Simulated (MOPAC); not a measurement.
# C6H10O2 (methyl cyclobutanecarboxylate): PM6-DH+

Aim: the adiabatic ionisation energy of C6H10O2 (methyl cyclobutanecarboxylate) at PM6-DH+, from 2 runs. 

The results are computed with MOPAC 23.2.5.

9 further runs of the same task are left out: 9 set aside as unsound or not needed.

## (1) Starting point

C6H10O2 has 18 atoms, charge 0, and is taken as a singlet. As SMILES, `COC(=O)C1CCC1`. All atoms were displaced at random from a relaxed shape. The run starts from this shape.

Some bond lengths: C1–O2 1.408 Å, O2–C3 1.333 Å, C3–O4 1.215 Å, C3–C5 1.534 Å, C5–C6 1.545 Å, C6–C7 1.536 Å, C5–C8 1.531 Å, C7–C8 1.518 Å, C1–H9 1.082 Å, C1–H10 1.092 Å, C1–H11 1.080 Å, C5–H12 1.091 Å, C6–H13 1.097 Å, C6–H14 1.101 Å, C7–H15 1.072 Å, C7–H16 1.087 Å. Some angles: C1–O2–C3 115.3°, O2–C3–O4 124.4°, O2–C3–C5 111.6°, O4–C3–C5 124.0°, C3–C5–C6 115.2°, C3–C5–C8 115.6°, C6–C5–C8 88.1°, C5–C6–C7 89.2°, C6–C7–C8 88.9°, C5–C8–C7 90.4°.

## (2) A geometry optimisation at PM6-DH+

job.mop

```
CYCLES=300 EF GRADIENTS GNORM=0.01 SINGLET DISP MULLIK PM6-DH+ AUX(PRECISION=6) THREADS=1


C 0.873211 1 -2.791441 1 -1.342468 1
O -0.016845 1 -1.909868 1 -0.699273 1
C 0.473706 1 -0.699330 1 -0.433563 1
O 1.594891 1 -0.333380 1 -0.727432 1
C -0.565033 1 0.190944 1 0.259380 1
C -0.746965 1 1.595025 1 -0.359819 1
C -0.628061 1 2.205030 1 1.045140 1
C -0.096439 1 0.874826 1 1.545916 1
H 1.736417 1 -2.958250 1 -0.711141 1
H 0.346487 1 -3.738550 1 -1.472610 1
H 1.216841 1 -2.401524 1 -2.288843 1
H -1.494861 1 -0.372740 1 0.350800 1
H 0.079667 1 1.867411 1 -1.027152 1
H -1.708128 1 1.731296 1 -0.878785 1
H 0.036500 1 3.043138 1 1.112890 1
H -1.596606 1 2.469490 1 1.462272 1
H 0.991664 1 0.843856 1 1.649481 1
H -0.542395 1 0.470743 1 2.462769 1
```

Launch:

```console
$ mopac job.mop
```

job.out:

```text
MOPAC v23.2.5
PM6-DH+ CALCULATION RESULTS
[...]
 *  GNORM      - EXIT WHEN GRADIENT NORM DROPS BELOW 0.010
[...]
           Empirical Formula: C6 H10 O2  =    18 atoms
      MOLECULAR POINT GROUP   :   C1
[...]
 CYCLE:     1 TIME:   0.004 TIME LEFT:  2.00D  GRAD.:   108.771 HEAT: -83.99324
[...]
 CYCLE:   150 TIME:   0.000 TIME LEFT:  2.00D  GRAD.:     0.042 HEAT: -90.23197
[...]
     SCF FIELD WAS ACHIEVED
[...]
                              SUM =        -90.23197 KCAL/MOL = FINAL HEAT OF FORMATION
          TOTAL ENERGY            =      -1454.01428 EV
          ELECTRONIC ENERGY       =      -6496.03138 EV
          CORE-CORE REPULSION     =       5042.01711 EV
          COSMO AREA              =        157.58 SQUARE ANGSTROMS
          COSMO VOLUME            =        149.76 CUBIC ANGSTROMS
          GRADIENT NORM           =          0.04229          =       0.00997 PER ATOM
          IONIZATION POTENTIAL    =         10.782909 EV
          HOMO LUMO ENERGIES (EV) =        -10.783  0.717
          NO. OF FILLED LEVELS    =         23
          MOLECULAR WEIGHT        =        114.1438         POINT GROUP:  C1
[...]
                             CARTESIAN COORDINATES
   1    C        0.905820721    -2.777459652    -1.419045788
   2    O        0.000722891    -1.862836292    -0.748681496
   3    C        0.511883726    -0.635188673    -0.372750068
   4    O        1.664537494    -0.342777587    -0.580536205
   5    C       -0.595088511     0.141492128     0.283736847
   6    C       -0.870536453     1.523125818    -0.369691794
   7    C       -0.492243028     2.226294519     0.954586818
   8    C       -0.174516408     0.855819262     1.596333067
   9    H        1.837166008    -2.870266020    -0.850597568
  10    H        0.339100834    -3.713857166    -1.433053627
  11    H        1.104600285    -2.404462873    -2.428110832
  12    H       -1.502297791    -0.488567197     0.388650192
  13    H       -0.214710016     1.768589645    -1.214887436
[...]
              NET ATOMIC CHARGES AND DIPOLE CONTRIBUTIONS
  ATOM NO.   TYPE          CHARGE      No. of ELECS.   s-Pop       p-Pop
    1          C          -0.177664        4.1777     1.10308     3.07458
    2          O          -0.445778        6.4458     1.84980     4.59598
    3          C           0.613018        3.3870     1.10819     2.27880
    4          O          -0.508854        6.5089     1.85062     4.65823
    5          C          -0.214007        4.2140     1.11071     3.10329
    6          C          -0.246152        4.2462     1.09426     3.15189
    7          C          -0.259056        4.2591     1.09212     3.16694
    8          C          -0.247280        4.2473     1.09456     3.15272
    9          H           0.149824        0.8502     0.85018
   10          H           0.154617        0.8454     0.84538
   11          H           0.144357        0.8556     0.85564
   12          H           0.172981        0.8270     0.82702
[...]
 DIPOLE           X         Y         Z       TOTAL
 POINT-CHG.    -1.725    -0.151     0.395     1.777
 HYBRID         0.120    -0.115    -0.090     0.189
 SUM           -1.606    -0.265     0.305     1.656
[...]
 * JOB ENDED NORMALLY *
[...]
```

It took 0.6 s on 1 thread of Arm Neoverse V2, shared host.

Steps, from the record of the run:

```
step  energy from the first frame kept (eV)  largest force (eV/Å)
   0                                 0.0000                3.0349
   6                                -0.2079                0.2620
  12                                -0.2294                0.3419
  18                                -0.2517                0.0805
  24                                -0.2562                0.0612
  30                                -0.2655                0.0972
  36                                -0.2696                0.0269
  42                                -0.2701                0.0070
  48                                -0.2702                0.0063
  54                                -0.2703                0.0013
  60                                -0.2703                0.0004
  66                                -0.2703                0.0003
  72                                -0.2703                0.0017
  78                                -0.2703                0.0021
  84                                -0.2704                0.0015
  90                                -0.2704                0.0006
  96                                -0.2704                0.0012
 102                                -0.2704                0.0010
 108                                -0.2704                0.0049
 114                                -0.2705                0.0010
 120                                -0.2705                0.0013
 126                                -0.2705                0.0022
 132                                -0.2705                0.0011
 138                                -0.2705                0.0011
 144                                -0.2705                0.0010
 149                                -0.2705                0.0009
```

After the run. Some bond lengths: C1–O2 1.451 Å, O2–C3 1.382 Å, C3–O4 1.207 Å, C3–C5 1.503 Å, C5–C6 1.553 Å, C6–C7 1.546 Å, C5–C8 1.552 Å, C7–C8 1.546 Å, C1–H9 1.095 Å, C1–H10 1.095 Å, C1–H11 1.094 Å, C5–H12 1.110 Å, C6–H13 1.098 Å, C6–H14 1.095 Å, C7–H15 1.097 Å, C7–H16 1.095 Å. Some angles: C1–O2–C3 117.1°, O2–C3–O4 121.4°, O2–C3–C5 107.8°, O4–C3–C5 130.8°, C3–C5–C6 114.0°, C3–C5–C8 114.0°, C6–C5–C8 89.7°, C5–C6–C7 90.0°, C6–C7–C8 90.2°, C5–C8–C7 90.1°.

## (3) The doublet cation: a geometry optimisation at PM6-DH+

calc.mop

```
PM6-DH+ DISP CHARGE=1 CYCLES=300 DOUBLET UHF GNORM=0.05 AUX(PRECISION=6) T=10M THREADS=1
C6H10O2

C 0.905821 1 -2.777460 1 -1.419046 1
O 0.000723 1 -1.862836 1 -0.748681 1
C 0.511884 1 -0.635189 1 -0.372750 1
O 1.664537 1 -0.342778 1 -0.580536 1
C -0.595089 1 0.141492 1 0.283737 1
C -0.870536 1 1.523126 1 -0.369692 1
C -0.492243 1 2.226295 1 0.954587 1
C -0.174516 1 0.855819 1 1.596333 1
H 1.837166 1 -2.870266 1 -0.850598 1
H 0.339101 1 -3.713857 1 -1.433054 1
H 1.104600 1 -2.404463 1 -2.428111 1
H -1.502298 1 -0.488567 1 0.388650 1
H -0.214710 1 1.768590 1 -1.214887 1
H -1.907833 1 1.664405 1 -0.691494 1
H 0.369108 1 2.900719 1 0.878849 1
H -1.311294 1 2.775637 1 1.430817 1
H 0.880300 1 0.719991 1 1.870300 1
H -0.789392 1 0.594172 1 2.463772 1
```

Launch:

```console
$ mopac calc.mop
```

calc.out:

```text
MOPAC v23.2.5
PM6-DH+ CALCULATION RESULTS
[...]
 *  GNORM      - EXIT WHEN GRADIENT NORM DROPS BELOW 0.050
[...]
           Empirical Formula: C6 H10 O2  =    18 atoms
      MOLECULAR POINT GROUP   :   C1
[...]
 CYCLE:     1 TIME:   0.023 TIME LEFT: 10.00M  GRAD.:   120.424 HEAT:  143.9012
[...]
 CYCLE:    95 TIME:   0.004 TIME LEFT:  9.99M  GRAD.:     0.032 HEAT:  138.5517
[...]
     SCF FIELD WAS ACHIEVED
[...]
                              SUM =        138.55168 KCAL/MOL = FINAL HEAT OF FORMATION
          TOTAL ENERGY            =      -1444.09376 EV
          ELECTRONIC ENERGY       =      -6463.98591 EV
          CORE-CORE REPULSION     =       5019.89215 EV
          COSMO AREA              =        159.15 SQUARE ANGSTROMS
          COSMO VOLUME            =        151.50 CUBIC ANGSTROMS
          GRADIENT NORM           =          0.03171          =       0.00747 PER ATOM
          IONIZATION POTENTIAL    =         15.661436 EV
          ALPHA SOMO LUMO (EV)    =        -15.661 -5.898
          BETA  SOMO LUMO (EV)    =        -15.672 -8.892
          NO. OF ALPHA ELECTRONS  =         23
          NO. OF BETA  ELECTRONS  =         22
          MOLECULAR WEIGHT        =        114.1438         POINT GROUP:  C1
[...]
                             CARTESIAN COORDINATES
   1    C        0.961172495    -2.818319132    -1.418012132
   2    O        0.029531681    -1.898705343    -0.739794348
   3    C        0.449004647    -0.695522423    -0.404657319
   4    O        1.598896856    -0.205796839    -0.595883242
   5    C       -0.627082302     0.157131975     0.290411762
   6    C       -0.878017126     1.537926266    -0.359027950
   7    C       -0.430854756     2.227450346     0.950516148
   8    C       -0.175132009     0.847026581     1.598109979
   9    H        1.814436111    -3.047266435    -0.769416419
  10    H        0.305730229    -3.704931249    -1.537487955
  11    H        1.254127980    -2.414248882    -2.393847370
  12    H       -1.530208664    -0.497320091     0.384161941
  13    H       -0.281711909     1.788032472    -1.245510514
[...]
              NET ATOMIC CHARGES AND DIPOLE CONTRIBUTIONS
  ATOM NO.   TYPE          CHARGE      No. of ELECS.   s-Pop       p-Pop
    1          C          -0.234931        4.2349     1.13242     3.10251
    2          O          -0.177742        6.1777     1.84385     4.33390
    3          C           0.389294        3.6107     1.16511     2.44560
    4          O           0.091063        5.9089     1.90275     4.00619
    5          C          -0.105421        4.1054     1.13542     2.97000
    6          C          -0.275191        4.2752     1.10182     3.17337
    7          C          -0.237692        4.2377     1.09491     3.14278
    8          C          -0.275892        4.2759     1.10169     3.17420
    9          H           0.183561        0.8164     0.81644
   10          H           0.218318        0.7817     0.78168
   11          H           0.183834        0.8162     0.81617
   12          H           0.205718        0.7943     0.79428
[...]
 DIPOLE           X         Y         Z       TOTAL
 POINT-CHG.     0.816    -2.221    -1.114     2.615
 HYBRID         0.423    -0.521    -0.335     0.750
 SUM            1.239    -2.742    -1.449     3.340
[...]
                    (S**2)  =    0.791418
[...]
 * JOB ENDED NORMALLY *
[...]
```

It took 0.56 s on 1 thread of Arm Neoverse V2, shared host.

Step by step:

| step | energy from the first frame kept (eV) | largest force (eV/Å) |
| --- | --- | --- |
| 0 | 0.0000 | 3.8246 |
| 4 | -0.1860 | 0.9916 |
| 8 | -0.2097 | 0.7432 |
| 12 | -0.2259 | 0.1385 |
| 16 | -0.2280 | 0.0282 |
| 20 | -0.2285 | 0.0189 |
| 24 | -0.2292 | 0.0417 |
| 28 | -0.2299 | 0.0361 |
| 32 | -0.2305 | 0.0243 |
| 36 | -0.2308 | 0.0110 |
| 40 | -0.2314 | 0.0249 |
| 44 | -0.2317 | 0.0187 |
| 48 | -0.2319 | 0.0049 |
| 52 | -0.2319 | 0.0040 |
| 56 | -0.2319 | 0.0048 |
| 60 | -0.2319 | 0.0015 |
| 64 | -0.2320 | 0.0020 |
| 68 | -0.2320 | 0.0009 |
| 72 | -0.2320 | 0.0038 |
| 76 | -0.2320 | 0.0018 |
| 80 | -0.2320 | 0.0020 |
| 84 | -0.2319 | 0.0044 |
| 88 | -0.2319 | 0.0132 |
| 92 | -0.2320 | 0.0013 |
| 94 | -0.2320 | 0.0008 |

After the run. Some bond lengths: C1–O2 1.474 Å, O2–C3 1.318 Å, C3–O4 1.264 Å, C3–C5 1.539 Å, C5–C6 1.546 Å, C6–C7 1.546 Å, C5–C8 1.546 Å, C7–C8 1.546 Å, C1–H9 1.096 Å, C1–H10 1.109 Å, C1–H11 1.096 Å, C5–H12 1.119 Å, C6–H13 1.097 Å, C6–H14 1.104 Å, C7–H15 1.099 Å, C7–H16 1.101 Å. Some angles: C1–O2–C3 119.0°, O2–C3–O4 127.2°, O2–C3–C5 113.5°, O4–C3–C5 119.3°, C3–C5–C6 114.7°, C3–C5–C8 115.1°, C6–C5–C8 90.2°, C5–C6–C7 89.7°, C6–C7–C8 90.3°, C5–C8–C7 89.8°.

## (4) Summary of results

Level: PM6-DH+.

| quantity | value |
| --- | --- |
| run 1, PM6-DH+: total energy at the end | -53.43404 Eh |
| run 1, PM6-DH+: dipole moment | 1.66 D |
| run 1, PM6-DH+: HOMO energy | -10.78 eV |
| run 1, PM6-DH+: LUMO energy | 0.72 eV |
| run 1, PM6-DH+: HOMO–LUMO gap | 11.50 eV |
| run 1, PM6-DH+: dispersion energy | -5.21 kJ/mol |
| run 1, PM6-DH+: heat of formation | -90.2 kcal/mol |
| doublet cation: total energy at the end | -53.06947 Eh |
| doublet cation: HOMO energy (over α and β) | -15.66 eV |
| doublet cation: LUMO energy (over α and β) | -8.89 eV |
| doublet cation: dispersion energy | -5.17 kJ/mol |
| doublet cation: heat of formation | 138.6 kcal/mol |
| doublet cation: ⟨S²⟩ | 0.791 |
| adiabatic ionisation energy (to the doublet cation, no zero-point term) | 9.921 eV |

The adiabatic ionisation energy (to the doublet cation, no zero-point term) is 9.92 eV (229 kcal/mol). The optimisation (run 1, PM6-DH+) took 149 steps and changed the energy by -0.271 eV. The optimisation (doublet cation) took 94 steps and changed the energy by -0.232 eV.
